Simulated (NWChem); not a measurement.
**trans-dichloroethylene (C2H2Cl2)**

SMILES: C(=C\Cl)/Cl
```xyz
6

Cl    -2.1351    -0.3540     0.0000
C     -0.5566     0.3678     0.0000
C      0.5566    -0.3678     0.0000
Cl     2.1351     0.3540     0.0000
H     -0.5510     1.4596     0.0000
H      0.5510    -1.4596     0.0000
```
Charge 0, spin multiplicity 1.

All runs are NWChem calculations. The geometry was optimised at B3LYP/def2-SVP, a minimum by its harmonic frequencies.

Symmetry labels belong to the abelian group C2h used in the runs, with the axes of the coordinates shown.

List the lowest 4 singlet excitations that CIS/def2-SVP gives, with oscillator strengths.


```
state  symmetry  energy (eV)  wavelength (nm)      f
-----  --------  -----------  ---------------  -----
1            bg         7.25              171  0.000
2            bu         7.62              163  0.675
3            au         8.69              143  0.003
4            bg         9.09              136  0.000
```
